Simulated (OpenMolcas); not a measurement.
# A workflow on O

Aim: a series of 9 runs (ROHF/def2-SVP, CASSCF(6,4)/def2-SVP, CASPT2(6,4)/def2-SVP, CASPT2[IPEA 0](6,4)/def2-SVP, SC-NEVPT2(6,4)/def2-SVP, PC-NEVPT2(6,4)/def2-SVP, MC-PDFT[tPBE](6,4)/def2-SVP, MC-PDFT[ftPBE](6,4)/def2-SVP, and more) of O. 

Program for the calculation: OpenMolcas 26.06.

70 further runs of the same task are left out: 70 set aside as unsound or not needed.

## 1. A single-point energy at ROHF/def2-SVP (run 1)

File step1.input:

```
&GATEWAY
  BASLIB=$CurrDir
  COORD
  1
  angstrom
  O        0.000000       0.000000       0.000000
  BASIS=def2-SVP
  GROUP=NoSym

&SEWARD

&SCF
  UHF
  SPIN=3
  PRORBITALS=1

&RASSCF
  FILEORB=$Project.UnaOrb
  SPIN=3
  NACTEL=2 0 0
  INACTIVE=3
  RAS2=2
  OUTORBITALS=Canonical
  ORBLISTING=Nothing
```

The basis set def2-SVP is read from a file made from the Basis Set Exchange's data (not shown).

Run with:

```bash
$ export MOLCAS_MEM=1860
$ pymolcas step1.input > step1.log
```

The log of the run:

```text
--- Start Module: gateway ---
[...]
--- Stop Module: gateway /rc=_RC_ALL_IS_WELL_ ---
[...]
      Basis functions           14
[...]
--- Start Module: scf ---
[...]
       Convergence after  21 Iterations
[...]
::    Total SCF energy                                -74.7201009238
[...]
      Total spin, S                                     1.0017643417
[...]
--- Stop Module: scf /rc=_RC_ALL_IS_WELL_ ---
--- Start Module: rasscf ---
[...]
      Number of active orbitals                  2
[...]
      Spin quantum number                      1.0
[...]
      Active orbitals                            2
[...]
      Number of CSFs                             1
[...]
      Number of root(s) required                 1
[...]
      Convergence after  7 iterations
[...]
      printout of CI-coefficients larger than  0.05 for root  1
      energy=     -74.715069
      conf/sym  11     Coeff  Weight
             1  uu   1.00000 1.00000
      Natural orbitals and occupation numbers for root  1
      sym 1:   1.000000   1.000000
      ************************************************************************************************************************
      *                                                    Final results                                                     *
[...]
::    RASSCF root number  1 Total energy:    -74.71506897
[...]
      Total electronic charge=    8.000000
      Total            charge=   -0.000000
[...]
      Dipole Moment (debye):
      Origin of the operator (angstrom)=    0.0000    0.0000    0.0000
                   X= -1.0276E-13               Y= -5.6360E-16               Z= -7.4636E-15           Total=  1.0304E-13
      Quadrupole Moment (debye*angstrom):
[...]
--- Stop Module: rasscf /rc=_RC_ALL_IS_WELL_ ---
[...]
```

Wall time 3.3 s (1 thread of Intel Xeon Platinum 8259CL at 2.50GHz (Skylake/Cascade Lake), shared host); peak memory 0.37 GiB.

## 2. The O atom: a single-point energy at CASSCF(6,4)/def2-SVP (run 2)

File step2.inp:

```
&GATEWAY
 BasLib=$CurrDir
 Coord
 1
 angstrom
 O        0.000000       0.000000       0.000000
 Basis=def2-SVP
 Group=NoSym

&SEWARD

&RASSCF
 FileOrb=$CurrDir/step1.RasOrb
 Spin=3
 Nactel=6 0 0
 Inactive=1
 Ras2=4
 OrbListing=Nothing
```

The basis set def2-SVP is read from a file made from the Basis Set Exchange's data (not shown).

Run the same way, it converges to -74.71507 Eh (log not shown).

Runs 3 to 4 aren't shown in full; the table further down has their settings and results.

## 3. The O atom: the energy at SC-NEVPT2(6,4)/def2-SVP (run 5)

File step5.input:

```
&gateway
 baslib=$CurrDir
 coord
 1
 angstrom
 O        0.000000       0.000000       0.000000
 basis=def2-SVP
 group=NoSym

&seward

&rasscf
 fileorb=$CurrDir/step2.RasOrb
 spin=3
 nactel=6 0 0
 inactive=1
 ras2=4
 orblisting=Nothing

&caspt2
 sc-nevpt2
 frozen=1
```

The basis set def2-SVP is read from a file made from the Basis Set Exchange's data (not shown).

Run the same way, it converges to -74.81263 Eh (log not shown).

Runs 6 to 8 aren't shown in full; the table further down has their settings and results.

## 4. The O atom: the energy at MRCI(6,4)/def2-SVP (run 9)

File step9.inp:

```
* O MRCI
>>> EXPORT MOLCAS_PRINT=2

&GATEWAY
 BasLib
 $CurrDir
 Coord
 1
 angstrom
 O        0.000000       0.000000       0.000000
 Basis
 def2-SVP
 Group
 NoSym

&SEWARD

&RASSCF
 FileOrb
 $CurrDir/step2.RasOrb
 Spin
 3
 Nactel
 6 0 0
 Inactive
 1
 Ras2
 4
 OrbListing
 Nothing

&MOTRA
 LumOrb
 Frozen
 1

&GUGA
 Electrons
 6
 Spin
 3
 Inactive
 0
 Active
 4
 CIAll
 1

&MRCI
 SDCI
```

The basis set def2-SVP is read from a file made from the Basis Set Exchange's data (not shown).

Run the same way, it converges to -74.83477 Eh (log not shown).

## 5. The series

```csv
run,level,active rule,inactive,energy (Eh),dipole moment (D) of the reference,wall time
1,ROHF/def2-SVP,–,–,-74.715069,0.00,3.3 s
2,"CASSCF(6,4)/def2-SVP",full valence,1,-74.715069,0.00,2.2 s
3,"CASPT2(6,4)/def2-SVP",full valence,1,-74.824947,0.00,3.3 s
4,"CASPT2[IPEA 0](6,4)/def2-SVP",full valence,1,-74.828804,0.00,2.3 s
5,"SC-NEVPT2(6,4)/def2-SVP",full valence,1,-74.812627,0.00,2.3 s
6,"PC-NEVPT2(6,4)/def2-SVP",full valence,1,-74.812809,0.00,2.3 s
7,"MC-PDFT[tPBE](6,4)/def2-SVP",full valence,1,-74.903914,0.00,2.6 s
8,"MC-PDFT[ftPBE](6,4)/def2-SVP",full valence,1,-74.927988,0.00,2.5 s
9,"MRCI(6,4)/def2-SVP",full valence,1,-74.834773,0.00,2.6 s
```

## 6. Results

| quantity | value |
| --- | --- |
| O atom, run 9: total energy | -74.83477 Eh |
| O atom, run 9: dipole moment (CASSCF density) | 0.00 D |

What this shows: Below the ROHF energy at the same shape and in the same basis (def2-SVP): CASSCF(6,4) +0.0 mEh; CASPT2(6,4) -109.9 mEh; CASPT2[IPEA 0](6,4) -113.7 mEh; SC-NEVPT2(6,4) -97.6 mEh; PC-NEVPT2(6,4) -97.7 mEh; MRCI(6,4) -119.7 mEh. Active-space methods hold only the correlation inside their space unless a perturbation or CI step follows. All runs together took 24 s, the longest 3.3 s.
